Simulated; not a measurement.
A first try at an atomisation energy of ClGeH7Si2, SMILES Cl[SiH2][SiH2][GeH3], using the DFT code, driven from Python.

Notebook, run cell by cell (the value of a cell's last expression is shown):

**Cell 1**
```python
from collections import Counter

import dft as az
```

**Cell 2**
```python
def total_energy(molecule, charge=0, unpaired=0):
    calc = molecule.calculation().basis(gaussian="def2-TZVP").functional("r2scan0")
    if charge:
        calc = calc.charge(charge)
    if unpaired:
        calc = calc.spin("collinear", total=unpaired)
    report = calc.run().report()
    if report["published_state_doubts"]:
        print("  doubts:", report["published_state_doubts"])
    return report["free_energy_ev"]
```

**Cell 3**
```python
molecule = (
    az.Crystal.molecule()
    .atom("Cl", (-2.162, 1.7477, 0.519))
    .atom("Si", (-0.1352, 1.7051, 0.7365))
    .atom("Si", (0.4905, -0.4242, 0.7191))
    .atom("Ge", (-0.0442, -1.3956, -1.264))
    .atom("H", (0.5162, 2.4095, -0.3951))
    .atom("H", (0.2502, 2.3519, 2.0094))
    .atom("H", (2.0127, -0.4902, 0.8708))
    .atom("H", (-0.0722, -1.1175, 1.8476))
    .atom("H", (-1.6556, -1.3007, -1.3563))
    .atom("H", (0.5518, -0.6515, -2.4153))
    .atom("H", (0.3133, -2.8915, -1.251))
)
```

**Cell 4**
```python
# unpaired electrons of the ground-state atoms
unpaired = {"Cl": 1, "Si": 2, "Ge": 2, "H": 1}
counts = Counter(site.symbol for site in molecule.cartesian_sites)
atom_energy = {s: total_energy(az.Crystal.molecule().atom(s, (0, 0, 0)), 0, unpaired[s]) for s in counts}
whole = total_energy(molecule, 0, 0)
for s, e in atom_energy.items():
    print(f"{s:2s} x{counts[s]}  {e:14.5f} eV")
print(f"ClGeH7Si2: {whole:.5f} eV")
split = sum(counts[s] * e for s, e in atom_energy.items()) - whole
print(f"atomisation energy (no zero-point term): {23.060548 * split:.1f} kcal/mol, {split / sum(counts.values()):.3f} eV an atom")
```
Output:
```text
Traceback (most recent call last):
  File "<cell 4>", line 4, in <module>
    atom_energy = {s: total_energy(az.Crystal.molecule().atom(s, (0, 0, 0)), 0, unpaired[s]) for s in counts}
                      ~~~~~~~~~~~~^^^^^^^^^^^^^^^^^^^^^^^^^^^^^^^^^^^^^^^^^^^^^^^^^^^^^^^^^^
  File "<cell 2>", line 7, in total_energy
    report = calc.run().report()
TypeError: 'dict' object is not callable
```

Find the fault and give the corrected session.

The fault: report is a dict, not a method. The change:

```diff
--- before
+++ after
@@
         calc = calc.spin("collinear", total=unpaired)
-    report = calc.run().report()
+    report = calc.run().report
     if report["published_state_doubts"]:
```

Notebook, run cell by cell (the value of a cell's last expression is shown):

(earlier cells as before)

```python
def total_energy(molecule, charge=0, unpaired=0):
    calc = molecule.calculation().basis(gaussian="def2-TZVP").functional("r2scan0")
    if charge:
        calc = calc.charge(charge)
    if unpaired:
        calc = calc.spin("collinear", total=unpaired)
    report = calc.run().report
    if report["published_state_doubts"]:
        print("  doubts:", report["published_state_doubts"])
    return report["free_energy_ev"]
```

```python
molecule = (
    az.Crystal.molecule()
    .atom("Cl", (-2.162, 1.7477, 0.519))
    .atom("Si", (-0.1352, 1.7051, 0.7365))
    .atom("Si", (0.4905, -0.4242, 0.7191))
    .atom("Ge", (-0.0442, -1.3956, -1.264))
    .atom("H", (0.5162, 2.4095, -0.3951))
    .atom("H", (0.2502, 2.3519, 2.0094))
    .atom("H", (2.0127, -0.4902, 0.8708))
    .atom("H", (-0.0722, -1.1175, 1.8476))
    .atom("H", (-1.6556, -1.3007, -1.3563))
    .atom("H", (0.5518, -0.6515, -2.4153))
    .atom("H", (0.3133, -2.8915, -1.251))
)
```

```python
# unpaired electrons of the ground-state atoms
unpaired = {"Cl": 1, "Si": 2, "Ge": 2, "H": 1}
counts = Counter(site.symbol for site in molecule.cartesian_sites)
atom_energy = {s: total_energy(az.Crystal.molecule().atom(s, (0, 0, 0)), 0, unpaired[s]) for s in counts}
whole = total_energy(molecule, 0, 0)
for s, e in atom_energy.items():
    print(f"{s:2s} x{counts[s]}  {e:14.5f} eV")
print(f"ClGeH7Si2: {whole:.5f} eV")
split = sum(counts[s] * e for s, e in atom_energy.items()) - whole
print(f"atomisation energy (no zero-point term): {23.060548 * split:.1f} kcal/mol, {split / sum(counts.values()):.3f} eV an atom")
```

    Cl x1    -12520.40289 eV
    Si x2     -7873.33412 eV
    Ge x1    -56514.98414 eV
    H  x7       -13.60215 eV
    ClGeH7Si2: -84908.76492 eV
    atomisation energy (no zero-point term): 726.3 kcal/mol, 2.863 eV an atom

Caveats:
- Total energies depend on the basis set; only differences at equal settings carry meaning.
- The geometry is a force-field or estimated start, not a minimum of this method, and the basis set is short of its limit. All parts are taken at fixed geometry, without zero-point energy.
- Run time: 20 s on 1 thread of Arm Neoverse V2, with other jobs on the host, peak memory 0.59 GiB.
